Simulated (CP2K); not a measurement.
# CH7AlFNSi (SMILES [CH3][Al]([NH2])[SiH2]F) at MNDO

Aim: the energy change on altering one bond length of CH7AlFNSi at MNDO, from 2 runs. 

The results are computed with CP2K 2026.2.

3 further runs of the same task are left out: 1 that didn't finish, 2 set aside as unsound or not needed.

## (1) The structure to begin with

CH7AlFNSi: 12 atoms, total charge 0, spin state singlet. SMILES: `[CH3][Al]([NH2])[SiH2]F`. Geometry: a rough force-field guess. This is one conformer, not always the lowest.

Bond lengths: C1–Al2 1.959 Å, Al2–N3 1.878 Å, Al2–Si4 2.371 Å, Si4–F5 1.710 Å, C1–H6 1.098 Å, C1–H7 1.084 Å, C1–H8 1.166 Å, N3–H9 1.045 Å, N3–H10 1.050 Å, Si4–H11 1.497 Å, Si4–H12 1.413 Å. Some angles: C1–Al2–N3 118.6°, C1–Al2–Si4 123.1°, N3–Al2–Si4 118.3°, Al2–Si4–F5 108.3°, Al2–C1–H6 111.1°, Al2–C1–H7 111.5°, Al2–C1–H8 106.1°, Al2–N3–H9 110.1°, Al2–N3–H10 109.4°, Al2–Si4–H11 106.6°.

## (2) A single-point energy at MNDO

molecule.inp reads:

```
&GLOBAL
  PROJECT_NAME molecule
  RUN_TYPE ENERGY
  PRINT_LEVEL MEDIUM
&END GLOBAL
&FORCE_EVAL
  METHOD Quickstep
  &DFT
    # Quickstep
    &QS
      METHOD MNDO
      EPS_DEFAULT 1.0E-10
      &SE
        &COULOMB
          CUTOFF [angstrom] 50
          RC_RANGE [angstrom] 0
        &END COULOMB
        &EXCHANGE
          CUTOFF [angstrom] 50
          RC_RANGE [angstrom] 0
        &END EXCHANGE
      &END SE
    &END QS
    &POISSON
      PERIODIC NONE
      POISSON_SOLVER ANALYTIC
    &END POISSON
    &SCF
      SCF_GUESS ATOMIC
      EPS_SCF 1.0E-06
      MAX_SCF 100
      ADDED_MOS 2
      &DIAGONALIZATION
        ALGORITHM STANDARD
      &END DIAGONALIZATION
      &MIXING
        METHOD DIRECT_P_MIXING
        ALPHA 0.4
      &END MIXING
    &END SCF
    # extra output
    &PRINT
      &MOMENTS
        PERIODIC F
        REFERENCE COM
        MAX_MOMENT 1
      &END MOMENTS
      &MO ON
        ENERGIES T
        OCCUPATION_NUMBERS T
        NDIGITS 6
        &EACH
          QS_SCF 0
        &END EACH
        ADD_LAST NUMERIC
      &END MO
      &HIRSHFELD OFF
      &END HIRSHFELD
    &END PRINT
  &END DFT
  &SUBSYS
    &CELL
      ABC 20.8 19.5 20.9
      PERIODIC NONE
    &END CELL
    &COORD
      C     -1.566800    -0.534900     1.131600
      Al     0.150400    -0.047900     0.324600
      N      1.717400    -0.291400     1.331200
      Si     0.352200     0.794400    -1.882400
      F     -0.590400     2.216600    -2.003300
      H     -2.107700    -1.257100     0.505900
      H     -1.445500    -0.861500     2.158400
      H     -2.211500     0.436600     1.131400
      H      1.826300    -1.298000     1.589500
      H      2.551500    -0.047000     0.742200
      H     -0.302900    -0.204900    -2.784000
      H      1.704000     1.040000    -2.211000
    &END COORD
    &TOPOLOGY
      &CENTER_COORDINATES
      &END CENTER_COORDINATES
    &END TOPOLOGY
  &END SUBSYS
&END FORCE_EVAL
```

Command:

```console
OMP_NUM_THREADS=1 cp2k.psmp molecule.inp > molecule.out
```

Log:

```text
CP2K| version string:                                       CP2K version 2026.2
[...]
 GLOBAL| Method name                                                        CP2K
[...]
 GLOBAL| Run type                                                         ENERGY
[...]
                             - Atoms:                                         12
[...]
                             - Spherical basis functions:                     27
[...]
 Number of electrons:                                                         30
[...]
     1 P_Mix/Diag. 0.40E+00    0.0     0.86991617       -31.8699433926 -3.19E+01
[...]
    19 DIIS/Diag.  0.21E-06    0.0     0.00000066       -38.6278022653 -3.72E-12
  *** SCF run converged in    19 steps ***
  Core-core repulsion energy [eV]:                           1784.56668752294968
  Core Hamiltonian energy [eV]:                             -1690.56648594255512
  Two-electron integral energy [eV]:                        -2290.23231311252448
  Electronic energy [eV]:                                   -2835.68264249881759
  Total energy [eV]:                                        -1051.11595497586791
  Atomic reference energy [eV]:                              1047.51053836083338
  Heat of formation [kcal/mol]:                               -83.14288889232047
[...]
 SE_DIPOLE| Moment [Debye]         -1.51773706       1.97392641       0.89366483
 SE_DIPOLE| Derivative [a.u.]       0.00000000       0.00000000       0.00000000
 ENERGY| Total FORCE_EVAL ( QS ) energy [hartree]            -38.627802265286576
[...]
```

It took 0.44 s on 1 thread of Arm Neoverse N1, shared host; peak memory 0.14 GiB.

## (3) The distorted shape, same level

mol.inp reads:

```
&FORCE_EVAL
    METHOD QS
    &DFT
        CHARGE 0
        MULTIPLICITY 1
        &QS
            METHOD MNDO
            EPS_DEFAULT 1.0E-10
            &SE
                &COULOMB
                    CUTOFF [angstrom] 50
                    RC_RANGE [angstrom] 0
                &END COULOMB
                &EXCHANGE
                    CUTOFF [angstrom] 50
                    RC_RANGE [angstrom] 0
                &END EXCHANGE
            &END SE
        &END QS
        &POISSON
            PERIODIC NONE
            POISSON_SOLVER ANALYTIC
        &END POISSON
        &SCF
            SCF_GUESS ATOMIC
            EPS_SCF 1.0E-06
            MAX_SCF 100
            ADDED_MOS 2
            &DIAGONALIZATION
                ALGORITHM STANDARD
            &END DIAGONALIZATION
            &MIXING
                METHOD DIRECT_P_MIXING
                ALPHA 0.4
            &END MIXING
        &END SCF
        &PRINT
            &MOMENTS
                PERIODIC F
                REFERENCE COM
                MAX_MOMENT 1
            &END MOMENTS
            &MO ON
                ENERGIES T
                OCCUPATION_NUMBERS T
                NDIGITS 6
                &EACH
                    QS_SCF 0
                &END EACH
                ADD_LAST NUMERIC
            &END MO
            &HIRSHFELD OFF
            &END HIRSHFELD
        &END PRINT
    &END DFT
    &SUBSYS
        &CELL
            ABC [angstrom] 20.8 20 20.9
            PERIODIC NONE
        &END CELL
        &COORD
            C     -1.236866    -1.032706     1.173918
            Al     0.480334    -0.545706     0.366918
            N      2.047334    -0.789206     1.373518
            Si     0.682134     0.296594    -1.840082
            F     -0.590400     2.216600    -2.003300
            H     -1.777766    -1.754906     0.548218
            H     -1.115566    -1.359306     2.200718
            H     -1.881566    -0.061206     1.173718
            H      2.156234    -1.795806     1.631818
            H      2.881434    -0.544806     0.784518
            H      0.027034    -0.702706    -2.741682
            H      2.033934     0.542194    -2.168682
        &END COORD
        &TOPOLOGY
            &CENTER_COORDINATES
            &END CENTER_COORDINATES
        &END TOPOLOGY
    &END SUBSYS
&END FORCE_EVAL
&GLOBAL
    PROJECT_NAME mol
    RUN_TYPE ENERGY
    PRINT_LEVEL MEDIUM
&END GLOBAL
```

Command:

```console
OMP_NUM_THREADS=1 cp2k.psmp mol.inp > mol.out
```

Log:

```text
CP2K| version string:                                       CP2K version 2026.2
[...]
 GLOBAL| Method name                                                        CP2K
[...]
 GLOBAL| Run type                                                         ENERGY
[...]
                             - Atoms:                                         12
[...]
                             - Spherical basis functions:                     27
[...]
 Number of electrons:                                                         30
[...]
     1 P_Mix/Diag. 0.40E+00    0.0     0.87030295       -32.0137369666 -3.20E+01
[...]
    19 DIIS/Diag.  0.30E-06    0.0     0.00000073       -38.4952487390 -1.82E-11
  *** SCF run converged in    19 steps ***
  Core-core repulsion energy [eV]:                           1699.69534535154980
  Core Hamiltonian energy [eV]:                             -1694.17733126829626
  Two-electron integral energy [eV]:                        -2106.05400834893999
  Electronic energy [eV]:                                   -2747.20433544276648
  Total energy [eV]:                                        -1047.50899009121645
  Atomic reference energy [eV]:                              1047.51053836083338
  Heat of formation [kcal/mol]:                                 0.03570394838666
[...]
 SE_DIPOLE| Moment [Debye]         -3.04916984       4.61700022       0.19993136
 SE_DIPOLE| Derivative [a.u.]       0.00000000       0.00000000       0.00000000
 ENERGY| Total FORCE_EVAL ( QS ) energy [hartree]            -38.495248739024724
[...]
```

Run time: 0.45 s. Hardware: 1 thread of Arm Neoverse N1, shared host; peak memory 0.14 GiB.

## (4) Outcome

At MNDO:

| quantity | value |
| --- | --- |
| first shape: total energy | -38.62780 Eh |
| first shape: dipole moment | 2.65 D |
| first shape: HOMO energy | -9.25 eV |
| first shape: LUMO energy | -0.78 eV |
| first shape: HOMO–LUMO gap | 8.46 eV |
| first shape: heat of formation | -83.1 kcal/mol |
| distorted shape: total energy | -38.49525 Eh |
| distorted shape: dipole moment | 5.54 D |
| distorted shape: HOMO energy | -9.71 eV |
| distorted shape: LUMO energy | -1.16 eV |
| distorted shape: HOMO–LUMO gap | 8.55 eV |
| distorted shape: heat of formation | 0.0 kcal/mol |
| energy change with the Si4–F5 bond stretched from 1.710 to 2.309 Å | 3.607 eV |

With the Si4–F5 bond stretched from 1.710 to 2.309 Å the energy rises by 3.61 eV (348 kJ/mol). The first shape isn't relaxed at this level, so the change isn't measured from a minimum.
